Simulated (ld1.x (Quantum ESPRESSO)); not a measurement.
# Pseudopotential generation for Bi: ultrasoft, LDA (PW92)

Do these settings give a usable potential? It is generated, then checked for transferability, scattering, ghosts and hardness.

Program: ld1.x (Quantum ESPRESSO) 7.5. Reference atom: LDA (PW92), scalar-relativistic, spherical and spin-unpolarised. All values are calculated.

### 1 Settings

Typed settings, in words:

- element: bismuth (Bi, Z = 83)
- type: ultrasoft
- frozen core: [Kr] 4d10 4f14 5s2
- valence charge: 21
- reference configuration: 5p6 5d10 6s1 6p4
- partial waves: 6s (bound): rcut 1.45, rcutus 1.80 bohr; 6s channel at 0.6 Ry: rcut 1.45, rcutus 1.80 bohr; 5p (bound): rcut 1.20, rcutus 1.35 bohr; 6p (bound): rcut 1.20, rcutus 1.35 bohr; 5d (bound): rcut 1.40, rcutus 1.65 bohr; 5d channel at -1.7 Ry: rcut 1.40, rcutus 1.65 bohr
- local potential: all-electron potential smoothed inside 1.25 bohr (lloc = -1)
- core correction: Bessel-smoothed model core inside 0.95 bohr
- augmentation charge: built from norm-conserving waves at rcut, not smoothed further

An earlier all-electron run gives the scale for the radii.

All-electron outer shells of the reference configuration (LDA (PW92), scalar-relativistic, ld1.x):

```
shell  level (eV)  outermost node (bohr)  outermost maximum (bohr)
   5s     -159.77                   0.44                      0.77
   4f     -154.71                      –                      0.34
   5p      -97.68                   0.48                      0.86
   5d      -28.80                   0.51                      1.03
   6s      -15.79                   0.98                      1.86
   6p       -5.42                   1.14                      2.41
```

### 2 The generation run

Input file Bi.in:

```
 &input
   title='Bi', zed=83., rel=1, dft='PW', iswitch=3,
   config='[Xe] 4f14 5d10 6s1 6p4',
   nld=3, rlderiv=1.95, eminld=-9.0, emaxld=5.0, deld=0.04
 /
 &inputp
   pseudotype=3, tm=.true., lloc=-1, rcloc=1.25,
   nlcc=.true., new_core_ps=.true., rcore=0.95,
   file_pseudopw='Bi.UPF', file_wfcaegen='ae.wfc', file_wfcncgen='nc.wfc', file_beta='beta', file_chi='chi', file_wfcusgen='us.wfc'
 /
6
6S  1  0   1.00   0.00  1.45  1.80  0.0
6S  1  0   0.00   0.60  1.45  1.80  0.0
5P  2  1   6.00   0.00  1.20  1.35  0.0
6P  3  1   4.00   0.00  1.20  1.35  0.0
5D  3  2  10.00   0.00  1.40  1.65  0.0
5D  3  2   0.00  -1.70  1.40  1.65  0.0
 &test
   configts(1)='5p6 5d10 6s1 6p4'
 /
```

Command:

```
ld1.x < Bi.in > Bi.out
```

What the program wrote to Bi.out (without the banner and most projector matrices):

```text
     Program LD1 v.7.5
     --------------------------- All-electron run ----------------------------

     Bi
     scalar relativistic calculation

     atomic number is 83.00
     dft =PW   lsd =0 sic =0 latt =0  beta=0.20 tr2=1.0E-14
     Exchange-correlation= PW
                           (   1   4   0   0   0   0   0)
     mesh =1283 r(mesh) = 100.09897 a.u. xmin = -7.00 dx = 0.01250
     1 Ry =  13.60569312 eV, c = 137.03599908

     n l     nl                  e(Ry)          e(Ha)          e(eV)
     1 0     1S 1( 2.00)     -6660.4341     -3330.2170    -90619.8218
     2 0     2S 1( 2.00)     -1196.8914      -598.4457    -16284.5373
     2 1     2P 1( 6.00)     -1024.0402      -512.0201    -13932.7766
     3 0     3S 1( 2.00)      -288.9872      -144.4936     -3931.8716
     3 1     3P 1( 6.00)      -239.6237      -119.8118     -3260.2465
     4 0     4S 1( 2.00)       -66.3729       -33.1865      -903.0499
     4 1     4P 1( 6.00)       -50.1988       -25.0994      -682.9893
     3 2     3D 1(10.00)      -190.0258       -95.0129     -2585.4334
     5 0     5S 1( 2.00)       -11.7428        -5.8714      -159.7694
     5 1     5P 1( 6.00)        -7.1797        -3.5899       -97.6848
     4 2     4D 1(10.00)       -31.7264       -15.8632      -431.6593
     4 3     4F 1(14.00)       -11.3709        -5.6855      -154.7092
     5 2     5D 1(10.00)        -2.1168        -1.0584       -28.7999
     6 0     6S 1( 1.00)        -1.1609        -0.5805       -15.7952
     6 1     6P 1( 4.00)        -0.3986        -0.1993        -5.4238

     final scf error:  3.4E-15 reached in  29 iterations

     Etot =  -43037.869335 Ry,  -21518.934667 Ha, -585560.042838 eV

     Ekin =   48823.599251 Ry,   24411.799625 Ha,  664278.908567 eV
     Encl = -107608.552931 Ry,  -53804.276466 Ha,-1464088.948589 eV
     Eh   =   16513.200178 Ry,    8256.600089 Ha,  224673.534105 eV
     Exc  =    -766.115833 Ry,    -383.057917 Ha,  -10423.536921 eV

     normalization and overlap integrals

     s(1S/1S) =  1.000000  <r> =   0.0158  <r2> =    0.0003  r(max) =   0.0096
     s(2S/2S) =  1.000000  <r> =   0.0665  <r2> =    0.0052  r(max) =   0.0561
     s(2P/2P) =  1.000000  <r> =   0.0606  <r2> =    0.0045  r(max) =   0.0471
     s(3S/3S) =  1.000000  <r> =   0.1717  <r2> =    0.0337  r(max) =   0.1582
     s(3P/3P) =  1.000000  <r> =   0.1738  <r2> =    0.0350  r(max) =   0.1582
     s(4S/4S) =  1.000000  <r> =   0.3773  <r2> =    0.1606  r(max) =   0.3565
     s(4P/4P) =  1.000000  <r> =   0.4029  <r2> =    0.1844  r(max) =   0.3748
     s(3D/3D) =  1.000000  <r> =   0.1575  <r2> =    0.0290  r(max) =   0.1295
     s(5S/5S) =  1.000000  <r> =   0.8298  <r2> =    0.7714  r(max) =   0.7739
     s(5P/5P) =  1.000000  <r> =   0.9471  <r2> =    1.0111  r(max) =   0.8553
     s(4D/4D) =  1.000000  <r> =   0.4227  <r2> =    0.2062  r(max) =   0.3795
     s(4F/4F) =  1.000000  <r> =   0.4411  <r2> =    0.2322  r(max) =   0.3434
     s(5D/5D) =  1.000000  <r> =   1.2306  <r2> =    1.7525  r(max) =   1.0316
     s(6S/6S) =  1.000000  <r> =   2.1377  <r2> =    5.1677  r(max) =   1.8564
     s(6P/6P) =  1.000000  <r> =   2.9465  <r2> =   10.0180  r(max) =   2.4137

     ------------------------ End of All-electron run ------------------------

     --------------------- Generating US pseudopotential ---------------------

      Generating local potential from pseudized AE potential:
      Matching radius rcloc =   1.2500

      Local pseudo, rcloc= 1.260 Estimated cut-off energy=    15.79 Ry

      Computing core charge for nlcc:

       r > 0.96 : true rho core
      Core charge pseudized with two Bessel functions
      Integrated core pseudo-charge :  12.22

      Wfc   6S  rcut= 1.464  Using Troullier-Martins method
      Wfc-us  6S rcutus= 1.788  Estimated cut-off energy=    13.64 Ry

      Wfc   6S  rcut= 1.464  Using Troullier-Martins method
      Wfc-us  6S rcutus= 1.788  Estimated cut-off energy=    16.04 Ry

      Wfc   5P  rcut= 1.199  Using Troullier-Martins method
      Wfc-us  5P rcutus= 1.358  Estimated cut-off energy=    46.02 Ry

      Wfc   6P  rcut= 1.199  Using Troullier-Martins method
      Wfc-us  6P rcutus= 1.358  Estimated cut-off energy=    82.50 Ry

      Wfc   5D  rcut= 1.393  Using Troullier-Martins method
      Wfc-us  5D rcutus= 1.659  Estimated cut-off energy=    43.18 Ry

      Wfc   5D  rcut= 1.393  Using Troullier-Martins method
      Wfc-us  5D rcutus= 1.659  Estimated cut-off energy=    45.62 Ry

     ------------------- End of pseudopotential generation -------------------

     [... the all-electron block is printed once more ...]


     Computing logarithmic derivative in   1.93950
     Computing logarithmic derivative in   1.93950
     Computing the partial wave expansion
     R is outside the sphere for l=    0 j= 0.00
     R is outside the sphere for l=    0 j= 0.00
     R is outside the sphere for l=    1 j= 0.00
     R is outside the sphere for l=    1 j= 0.00
     R is outside the sphere for l=    2 j= 0.00
     R is outside the sphere for l=    2 j= 0.00

     ---------------------- Testing the pseudopotential ----------------------

     Bi
     scalar relativistic calculation

     atomic number is 83.00   valence charge is 21.00
     dft =PW   lsd =0 sic =0 latt =0  beta=0.20 tr2=1.0E-14
     mesh =1283 r(mesh) = 100.09897 xmin = -7.00 dx = 0.01250

     n l     nl             e AE (Ry)        e PS (Ry)    De AE-PS (Ry)
     2 1     5P   1( 6.00)       -7.17970       -7.42059        0.24089  !
     3 2     5D   1(10.00)       -2.11675       -2.33337        0.21662  !
     1 0     6S   1( 1.00)       -1.16093       -1.32105        0.16012  !
     3 1     6P   1( 4.00)       -0.39865       -0.36778       -0.03087  !

     eps = 8.9E-15  iter = 47

     Etot =  -43037.869335 Ry,  -21518.934667 Ha, -585560.042838 eV
     Etotps =  -371.225417 Ry,    -185.612709 Ha,   -5050.779105 eV

     Ekin =     118.461931 Ry,      59.230965 Ha,    1611.756676 eV
     Encl =    -728.137044 Ry,    -364.068522 Ha,   -9906.809171 eV
     Ehrt =     274.710369 Ry,     137.355185 Ha,    3737.624985 eV
     Ecxc =     -67.775639 Ry,     -33.887820 Ha,    -922.134547 eV
     (Ecc =     -32.159020 Ry,     -16.079510 Ha,    -437.545755 eV)
     Epseu=      31.514966 Ry,      15.757483 Ha,     428.782952 eV

     ---------------------- End of pseudopotential test ----------------------
```

Wall time 4.1 s (1 thread of Neoverse-V1, shared host). This counts the later configuration tests of the new file too.

Partial waves on a coarse radial grid (AE all-electron, PS pseudo):

| r (bohr) | 5d AE | 5d PS |
| --- | --- | --- |
| 0.090 | 0.3532 | 0.0021 |
| 0.180 | -0.0005 | 0.0162 |
| 0.270 | -0.4524 | 0.0524 |
| 0.360 | -0.4908 | 0.1164 |
| 0.450 | -0.2369 | 0.2093 |
| 0.540 | 0.1131 | 0.3266 |
| 0.630 | 0.4409 | 0.4595 |
| 0.720 | 0.6969 | 0.5960 |
| 0.810 | 0.8711 | 0.7229 |
| 0.900 | 0.9722 | 0.8284 |
| 0.990 | 1.0148 | 0.9033 |
| 1.080 | 1.0144 | 0.9429 |
| 1.170 | 0.9843 | 0.9474 |
| 1.260 | 0.9347 | 0.9210 |
| 1.350 | 0.8737 | 0.8715 |
| 1.440 | 0.8070 | 0.8080 |
| 1.530 | 0.7385 | 0.7391 |
| 1.620 | 0.6709 | 0.6709 |
| 1.710 | 0.6060 | 0.6060 |
| 1.800 | 0.5449 | 0.5449 |
| 1.890 | 0.4881 | 0.4881 |
| 1.980 | 0.4359 | 0.4359 |
| 2.070 | 0.3883 | 0.3883 |
| 2.160 | 0.3451 | 0.3451 |
| 2.250 | 0.3063 | 0.3063 |
| 2.340 | 0.2714 | 0.2714 |

(Part 1 of 2 ends here.)
